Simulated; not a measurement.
# Mo3Se: one candidate structure, part 3 of 4

Aim: relax Mo3Se from this start, ReO3 type (Pm-3m, No. 221), and see where it ends.

DFT r2SCAN, scalar-relativistic, plane waves, PAW. Earlier steps stand in the parts before.

**4. Relaxing cell and atoms**

Input file input.yaml:

```yaml
crystal:
  lattice:
    - [4.6304624929, 0.0, 0.0]
    - [0.0, 4.6304624929, 0.0]
    - [0.0, 0.0, 4.6304624929]
  atoms:
    - { symbol: Mo, position: [0.5, 0.0, 0.0], spin: 0.55 }
    - { symbol: Mo, position: [0.0, 0.5, 0.0], spin: 0.55 }
    - { symbol: Mo, position: [0.0, 0.0, 0.5], spin: 0.55 }
    - { symbol: Se, position: [0.0, 0.0, 0.0] }
basis:
  ecutwfc: 500
kpoints:
  mp_grid: { grid: [10, 10, 10] }
hamiltonian:
  xc: r2scan
scf:
  occupations: { method: gaussian, width: 0.1 }
output:
  forces: true
  stress: true
  eigenvalues: true
  populations: true
magnetization:
  spin_polarized: true
relax:
  adjacent_minimum: "off"
  f_tol: 0.01
  max_steps: 80
  cell: { stress_tol: 0.05 }
```

The run is started by

```console
> dft run input.yaml --threads 1 --pin off --max-ram 2560MiB --backend cpu --events-out ev --progress --plain --runs-dir out
```

Standard output:

```text
Warning: RAYON_NUM_THREADS=1 ignored (pool sized by the plan → 1); use --threads N
Engine: dft, x86_64-unknown-linux-gnu
Pseudopotentials: kind: paw
Pseudopotential: Mo, paw, valence charge 14, recommended cutoff 500 eV (meta_gga), Mo.paw
Pseudopotential: Se, paw, valence charge 16, recommended cutoff 500 eV (meta_gga), Se.paw
Functional definition: r2SCAN
  parameter k0 = 0.174
  parameter k1 = 0.065
  parameter a1 = 4.9479
  exchange = r2scan_x(k0 = k0, k1 = k1, a1 = a1)
  correlation = r2scan_c
Crystal: 4 atoms, lattice volume = 99.283 Å³
Basis set: ecut = 500 eV, 2517 PW (Γ), exchange–correlation on 144×144×144 points (64 copies of the dense FFT grid, shifted against one another)
Bands: 36, of which v1, the nominal top of the filled ones, is band 29 counted from 1 (28 counted from 0)
Symmetry: 48 space group operations
Space group: Pm-3m (ITA 221), of the structure as read, at distance tolerance 4.6e-5 Å
Magnetic group: BNS 221.92 (UNI 1594), of the structure as read, at distance tolerance 4.6e-5 Å
k-points: 56 of 1000
Non-local potential: Mo, projectors of the file, l = 0: 3, l = 1: 2, l = 2: 2, l = 3: 1
Non-local potential: Se, projectors of the file, l = 0: 2, l = 1: 2, l = 2: 3, l = 3: 1
PAW form: soft (Blöchl's): semilocal exchange-correlation on the pseudo side does not see the compensation charge
PAW frozen core: Mo, regenerated for the run's functional (the file was generated under x = pbe(κ = 0.804, μ = 0.2195149727645171), c = pbe(β = 0.06672455060314922))
PAW frozen core: Se, regenerated for the run's functional (the file was generated under x = pbe(κ = 0.804, μ = 0.2195149727645171), c = pbe(β = 0.06672455060314922))
PAW one-centre angular grid: Mo, 590 points (default); XC on 160 Gauss nodes
PAW one-centre angular grid: Se, 590 points (default); XC on 160 Gauss nodes
Initial density: superposition of atomic densities (chi_scale 0.1, normalization cell)
Starting moments: Σ|m| = 1.65 μB on 3 of 4 sites
Initial wavefunctions: pseudopotential atomic-orbital guess
Functional: x = r2scan, c = r2scan; τ floored in thin density (d = 2e-4 eV/Å³)
SCF iter   1: F=—  HF=-20373.215470 eV  |F-HF|=—  |Δ(HF+E_count)|=         —  Δρ=3.37e-2 (↑3.37e-2 ↓3.18e-2)  dr2=6.13e0  dr2_τ=8.71e-2  dr2_m=1.14e-2  M=1.547 μB ∫|m|=1.558 μB  β_m=1.00  ethr=3.10e-3  ⟨swp⟩=5.4  Hψ=14782  notcnv=0
Mixer restart at iter 1: flushing history
preconditioner: auto → Kerker (q_TF=auto, 2.495 Å⁻¹)  [metal: Δε(μ)=0.009 eV  Ē_g=5.662 eV  σ=0.100 eV  W_gap=0.05  n_scr=26 (ndim 8)  ℏωp=18.3 eV  f_vac=0.071  D(μ)=7.37/eV (n_scr^D=80)]
spin=Collinear: Kerker preconditioning applied to the charge; magnetization (m = ρ↑ − ρ↓) channel mixes plain (no charge-response kernel on spin).
SCF iter   2: F=—  HF=-20372.469891 eV  |F-HF|=—  |Δ(HF+E_count)|=   7.46e-1  Δρ=2.33e-2 (↑2.21e-2 ↓2.33e-2)  dr2=2.81e0  dr2_τ=1.19e-2  dr2_m=6.41e-3  M=1.635 μB ∫|m|=1.655 μB  β_m=1.00  ethr=3.10e-3  ⟨swp⟩=2.1  Hψ=6616  notcnv=0  defer=160  κ⁻¹=1.0e0(r=1)
SCF iter   3: F=—  HF=-20371.928471 eV  |F-HF|=—  |Δ(HF+E_count)|=   5.41e-1  Δρ=8.71e-3 (↑7.43e-3 ↓8.71e-3)  dr2=1.69e-1  dr2_τ=2.53e-3  dr2_m=1.24e-3  M=1.832 μB ∫|m|=1.878 μB  β_m=1.00  ethr=3.10e-3  ⟨swp⟩=2.2  Hψ=6839  notcnv=0  defer=160  κ⁻¹=4.8e-2(r=2)
SCF iter   4: F=—  HF=-20372.004805 eV  |F-HF|=—  |Δ(HF+E_count)|=         —  Δρ=6.73e-3 (↑6.08e-3 ↓6.73e-3)  dr2=6.12e-2  dr2_τ=2.38e-3  dr2_m=9.42e-3  M=2.185 μB ∫|m|=2.236 μB  β_m=1.00  ethr=2.92e-4  ⟨swp⟩=2.6  Hψ=7403  notcnv=0  defer=172
Mixer restart at iter 4: flushing history
SCF iter   5: F=—  HF=-20372.049319 eV  |F-HF|=—  |Δ(HF+E_count)|=   4.45e-2  Δρ=4.90e-3 (↑4.12e-3 ↓4.90e-3)  dr2=3.71e-2  dr2_τ=9.39e-4  dr2_m=2.32e-3  M=2.325 μB ∫|m|=2.382 μB  β_m=1.00  ethr=1.06e-4  ⟨swp⟩=1.5  Hψ=4235  notcnv=0  defer=174  κ⁻¹=1.0e0(r=1)
SCF iter   6: F=—  HF=-20372.083073 eV  |F-HF|=—  |Δ(HF+E_count)|=   3.38e-2  Δρ=1.99e-3 (↑1.99e-3 ↓1.84e-3)  dr2=5.32e-3  dr2_τ=2.82e-4  dr2_m=1.46e-3  M=2.476 μB ∫|m|=2.550 μB  β_m=1.00  ethr=6.39e-5  ⟨swp⟩=2.1  Hψ=6581  notcnv=0  defer=173  κ⁻¹=1.1e-2(r=2)
SCF iter   7: F=—  HF=-20372.090298 eV  |F-HF|=—  |Δ(HF+E_count)|=   7.23e-3  Δρ=9.22e-4 (↑9.22e-4 ↓6.82e-4)  dr2=1.75e-3  dr2_τ=2.61e-5  dr2_m=8.21e-5  M=2.323 μB ∫|m|=2.396 μB  β_m=1.00  ethr=9.18e-6  ⟨swp⟩=2.5  Hψ=7312  notcnv=0  defer=173  κ⁻¹=5.0e-3(r=3)
SCF iter   8: F=—  HF=-20372.092702 eV  |F-HF|=—  |Δ(HF+E_count)|=   2.40e-3  Δρ=4.70e-4 (↑4.70e-4 ↓4.15e-4)  dr2=5.12e-4  dr2_τ=6.54e-6  dr2_m=2.11e-5  M=2.286 μB ∫|m|=2.357 μB  β_m=1.00  ethr=3.02e-6  ⟨swp⟩=2.1  Hψ=5374  notcnv=0  defer=173  κ⁻¹=3.8e-3(r=4)
SCF iter   9: F=—  HF=-20372.091411 eV  |F-HF|=—  |Δ(HF+E_count)|=   1.29e-3  Δρ=3.41e-4 (↑2.67e-4 ↓3.41e-4)  dr2=1.15e-4  dr2_τ=6.86e-6  dr2_m=5.16e-5  M=2.306 μB ∫|m|=2.375 μB  β_m=1.00  ethr=8.83e-7  ⟨swp⟩=2.1  Hψ=6409  notcnv=0  defer=172  κ⁻¹=8.3e-4(r=5)
SCF iter  10: F=—  HF=-20372.091712 eV  |F-HF|=—  |Δ(HF+E_count)|=   3.01e-4  Δρ=1.95e-4 (↑1.54e-4 ↓1.95e-4)  dr2=5.62e-5  dr2_τ=1.34e-6  dr2_m=1.26e-5  M=2.349 μB ∫|m|=2.420 μB  β_m=1.00  ethr=1.98e-7  ⟨swp⟩=2.0  Hψ=6879  notcnv=0  defer=172  κ⁻¹=1.7e-4(r=6)
SCF iter  11: F=—  HF=-20372.091812 eV  |F-HF|=—  |Δ(HF+E_count)|=   9.96e-5  Δρ=9.09e-5 (↑9.09e-5 ↓8.38e-5)  dr2=2.57e-5  dr2_τ=2.37e-7  dr2_m=7.85e-7  M=2.360 μB ∫|m|=2.433 μB  β_m=1.00  ethr=9.69e-8  ⟨swp⟩=2.6  Hψ=7600  notcnv=0  defer=172  κ⁻¹=4.0e-5(r=7)
SCF iter  12: F=—  HF=-20372.091790 eV  |F-HF|=—  |Δ(HF+E_count)|=   2.21e-5  Δρ=5.11e-5 (↑5.11e-5 ↓3.97e-5)  dr2=6.22e-6  dr2_τ=6.57e-8  dr2_m=3.52e-7  M=2.348 μB ∫|m|=2.422 μB  β_m=1.00  ethr=4.43e-8  ⟨swp⟩=2.0  Hψ=5337  notcnv=0  defer=168  κ⁻¹=2.1e-5(r=8)
SCF iter  13: F=—  HF=-20372.091797 eV  |F-HF|=—  |Δ(HF+E_count)|=   7.89e-6  Δρ=3.17e-5 (↑3.17e-5 ↓2.63e-5)  dr2=2.13e-6  dr2_τ=2.88e-8  dr2_m=2.83e-8  M=2.348 μB ∫|m|=2.422 μB  β_m=1.00  ethr=1.07e-8  ⟨swp⟩=2.0  Hψ=6965  notcnv=0  defer=167  κ⁻¹=1.1e-5(r=8)
SCF iter  14: F=—  HF=-20372.091798 eV  |F-HF|=—  |Δ(HF+E_count)|=   1.04e-6  Δρ=1.43e-5 (↑1.06e-5 ↓1.43e-5)  dr2=3.39e-7  dr2_τ=3.69e-9  dr2_m=3.68e-8  M=2.349 μB ∫|m|=2.423 μB  β_m=1.00  ethr=3.67e-9  ⟨swp⟩=2.5  Hψ=7386  notcnv=0  defer=167  κ⁻¹=2.6e-5(r=8)
SCF iter  15: F=—  HF=-20372.091799 eV  |F-HF|=—  |Δ(HF+E_count)|=   4.71e-7  Δρ=6.71e-6 (↑5.75e-6 ↓6.71e-6)  dr2=5.53e-8  dr2_τ=1.68e-9  dr2_m=1.52e-8  M=2.350 μB ∫|m|=2.424 μB  β_m=1.00  ethr=5.85e-10  ⟨swp⟩=2.5  Hψ=7951  notcnv=0  defer=167  κ⁻¹=3.1e-5(r=8)
SCF iter  16: F=—  HF=-20372.091799 eV  |F-HF|=—  |Δ(HF+E_count)|=   2.98e-8  Δρ=3.11e-6 (↑3.04e-6 ↓3.11e-6)  dr2=2.02e-8  dr2_τ=4.71e-10  dr2_m=6.01e-10  M=2.350 μB ∫|m|=2.424 μB  β_m=1.00  ethr=9.54e-11  ⟨swp⟩=2.5  Hψ=7561  notcnv=0  defer=167  κ⁻¹=1.3e-5(r=8)
SCF iter  17: F=-20372.091799 eV  HF=-20372.091799 eV  |F-HF|=1.47e-8  |Δ(HF+E_count)|=   2.39e-8  Δρ=1.95e-6 (↑1.85e-6 ↓1.95e-6)  dr2=8.20e-9  dr2_τ=1.30e-10  dr2_m=1.01e-9  M=2.350 μB ∫|m|=2.424 μB  ethr=3.49e-11  ⟨swp⟩=7.3  Hψ=14909  notcnv=0
the search or the solves at the SCF's close seem to have found levels that the self-consistency loop had missed (the run counts 1). By its estimate they hold under 1e-12 electrons; where the run keeps them, the occupations were computed again with them
SCF 1 converged in 17 iterations: F = -20372.091799 eV  dr2 = 8.20e-9
relax step   1: F+E_penalty+E_count = -20372.09179892 eV  Δ(F+E_penalty+E_count) = +0.000e0 eV  max|allowed force component| = 1.188e-29 eV/Å  Δτ_max = 0.0000 Å  P = +0.086 GPa  Ω = 99.283 Å³  (17 SCF iters, dr2 threshold 1.00e-7 eV, accepted)
[... 17 lines left out ...]
relax step   2: F+E_penalty+E_count = -20372.09179075 eV  Δ(F+E_penalty+E_count) = +8.171e-6 eV  max|allowed force component| = 9.348e-29 eV/Å  Δτ_max = 0.0000 Å  P = -0.030 GPa  Ω = 99.383 Å³  energy of the carried Pulay correction = -2.583e-5 eV  (9 SCF iters, dr2 threshold 1.86e-8 eV, accepted)
[... 18 lines left out ...]
relax step   3: F+E_penalty+E_count = -20372.09181505 eV  Δ(F+E_penalty+E_count) = -2.431e-5 eV  max|allowed force component| = 7.856e-29 eV/Å  Δτ_max = 0.0000 Å  P = -0.030 GPa  Ω = 99.383 Å³  stress off target by 2.97e-2 GPa  SCF on the basis re-selected at this cell (its energy is not comparable with the rows above)  (13 SCF iters)
basis re-selected at this cell: Δ(F+E_penalty+E_count) = -2.431e-5 eV, ΔP = -0.000 GPa vs the last step (what re-selecting the basis moved, of the pressure what is left beyond the Pulay correction that the steps carried, after the strain that the cell walked since its last selection, with what the two solves' SCF thresholds leave and, on support functions, any second-order correction that the steps lacked; it is no measure of the basis error at this ecutwfc). This SCF's stress stands 2.97e-2 GPa from its target on what of the cell is left free (relax.cell.stress_tol is 5.00e-2 GPa) and its largest allowed force component is 7.86e-29 eV/Å (relax.f_tol is 1.00e-2 eV/Å): within both
an SCF from ferrimagnetic starting moments (-2.00, 2.00, 2.00, 0.00 Bohr magnetons, atom by atom) was not made, so that it is not known whether that order lies lower: the deck asks for what bars it, or types moments that do (magnetization.spin_polarized, in the input reference, names some of the keys), or the run goes by scf.lower_state_search: light, the default, which as a rule tries one only behind a close that has lost an order of both signs, or on which an open d or half-filled 4f shell of a PAW file has lost a moment that was set nearer to Hund's than to what is left; or, under a Hubbard U, one that names an f shell that the input leaves bare beside given moments, or a larger moment for a shell of low spin that is given one. standard, with a start from the atoms, tries one behind each close (in a relaxation, ahead of its steps or at their end). To set out from that order, type those moments (crystal.atoms[].spin; where shells were raised to Hund's moment, beside crystal.symmetry.detect: false) under scf.lower_state_search: light. The bands of the close that named these starting moments, or of the one ahead of a search that led to it (under cold or Methfessel-Paxton smearing those of the Gaussian ahead of it) read a cost of +38.02 meV for the turn to them, carried on from a small turn (+38.02 by the pairs of d shells alone)
SCF converged after 13 iterations
Stability not checked: this state was not tested for a lower state beside it, because the mixer in use, unlike msr1, does not test its closes by its own steps (another_mixer; see scf.mixing.algorithm and scf.lower_state_search)
Magnetization: 2.3527 μB (30.1764 up, 27.8236 down)
Absolute magnetization: 2.4230 μB (∫|ρ↑−ρ↓|, with the PAW one-centre terms)
Spin contamination: 0.0332 ħ² per cell (⟨S²⟩ above its minimum at these occupations)
Per-site moments (μB) at R_I (Å): [(0.5095438515780482, 0.9553556447825183), (0.5095438515780482, 0.9553556447825183), (0.5095438515780483, 0.9553556447825183), (-0.0024630863943078405, 0.9553556447825183)]
Free energy (F): -20372.091815 eV
Harris-Foulkes:  -20372.091815 eV  (|F-HF|=7.28e-12)
Internal energy: -20372.073233 eV  (E = F + TS)
E sigma→0 (E₀):  -20372.082524 eV
Entropy (-TS):   -0.018582 eV (-4.646 meV/atom)
Fermi energy:    10.696340 eV
--- Per-component energies (eV) ---
  E_band       = -1006.105781
  E_kinetic    = 1437.032834
  E_local      = -7662.885159  (includes V_loc(G=0)·N_el)
  E_nonlocal   = -158.165020
  E_hartree    = 3209.343637
  E_xc         = -626.886726
  E_vxc        = -865.086623  (∫ρ·V_xc dr)
  E_paw        = -11580.686100  (= ΣΔE_a)
  E_vpaw       = -231.927098  (= ΣTr[D̂ρ^β])
  E_aug_tail   = -0.000196  (compensation charges beyond the density's cutoff)
  E_vtau       = 56.238283  (kinetic-family band-sum trace: ∫τ·v_τ [+ j·A + Jᵃ·Aᵃ] dr)
  E_ewald      = -4987.398121
  E_core_change = -2.428381  (= ΣΔE_core)
  E_smearing   = -0.018582  (= −TS)
  E_closure    = 0.000000  (closes the sum)
  Σ components = -20372.091815   (vs F -20372.091815, Δ=0.00e0)
--- Forces (eV/Å), atoms counted from 1 ---
  atom   1  Mo     0.00000000    -0.00000000     0.00000000
  atom   2  Mo     0.00000000     0.00000000    -0.00000000
  atom   3  Mo     0.00000000     0.00000000     0.00000000
  atom   4  Se     0.00000000    -0.00000000     0.00000000
  max |Σ_I F_I| component: 1.57e-28 eV/Å
--- Stress (GPa, compression-positive) ---
       -0.029737       0.000000      -0.000000
       -0.000000      -0.029737       0.000000
       -0.000000       0.000000      -0.029737
  P = ⅓ Tr σ = -0.0297 GPa (-0.297 kbar)
--- Band table (eV; the first three rows and the last of 112) ---
  k-point 0 ↑: bands = ["-52.5268", "-52.4831", "-52.4831", "-39.5682", "-39.5682", "-39.5188", "-39.5188", "-39.5188", "-26.1838", "-26.1838", "-26.1838", "-25.8141", "-25.8141", "-25.8141", "-25.7995", "-25.7995", "-25.7995", "-6.4560", "6.3084", "6.3084", "6.3084", "7.0743", "7.4841", "7.4841", "7.4841", "8.6752", "8.6752", "9.6840", "9.6840", "10.9278", "10.9278", "10.9278", "12.3814", "12.5798", "12.5798", "12.5798"]
[... 3 lines left out ...]
--- Relaxed structure (2 steps of the walk, 2 accepted, 1 SCFs on fresh bases) ---
  F+E_penalty+E_count = -20372.09181505 eV   max|allowed force component| = 7.856e-29 eV/Å   (the final SCF, on the basis selected at the relaxed cell)
  cell:  # Å, volume = 99.3833 Å³
    - [4.632027368642514, 4.022149837063593e-36, -6.018531076210112e-36]
    - [4.022149837063593e-36, 4.632027368642514, -2.006177025403371e-36]
    - [-6.018531076210112e-36, -2.006177025403371e-36, 4.632027368642514]
  atoms:
    - { symbol: Mo, position: [0.49999999999999994, -1.1635300900351646e-39, 5.288773136521957e-41] }
    - { symbol: Mo, position: [3.807916658297229e-39, 0.49999999999999994, 5.288773136526133e-41] }
    - { symbol: Mo, position: [-4.231018509219236e-40, -2.855937493722901e-39, 0.49999999999999994] }
    - { symbol: Se, position: [2.1155092546095593e-40, 5.288773136523896e-40, 5.288773136523895e-41] }
--- Löwdin populations: 4 sites ---
  site symbol       q [e]    m [muB]
     0     Mo     13.9916     0.7835
     1     Mo     13.9916     0.7835
     2     Mo     13.9916     0.7835
     3     Se     15.6117    -0.0334
  spilling = 0.007132 (of n_electrons = 58.000000)
```

It took 4.6 min on 1 thread of Intel Xeon Platinum 8259CL at 2.50GHz (Skylake/Cascade Lake), shared host; peak memory 0.89 GiB.

The steps of the relaxation:

```csv
step,E - E(step 1) (eV/cell),largest force component (eV/Å),pressure (GPa),volume (Å³)
1,0.0000,0.0000,0.09,99.28
2,0.0000,0.0000,-0.03,99.38
3,0.0000,0.0000,-0.03,99.38
```

Step 1 is the start. Step 3 repeats the geometry before it on a plane-wave basis chosen anew for that cell, so its energy need not be comparable with the rows above.

|  | before | after | change |
| --- | --- | --- | --- |
| a (Å) | 4.630 | 4.632 | 0.0 % |
| b (Å) | 4.630 | 4.632 | 0.0 % |
| c (Å) | 4.630 | 4.632 | 0.0 % |
| volume (Å³/atom) | 24.82 | 24.85 | +0.1 % |
| shortest distance (Å) | 2.315 | 2.316 | 0.0 % |
| space group (0.01 Å) | Pm-3m | Pm-3m | same |

The run keeps the 48 symmetry operations of the start, so it could not have lowered the symmetry.

By site:

```tsv
atom	moment in the atom's sphere (μB)	Löwdin electrons
Mo1	0.51	13.99
Mo2	0.51	13.99
Mo3	0.51	13.99
Se4	0.00	15.61
```

The Löwdin counts miss 0.41 of the 58 electrons, which the atomic orbitals do not span, so they are no charges.

[end of part 3 of 4]
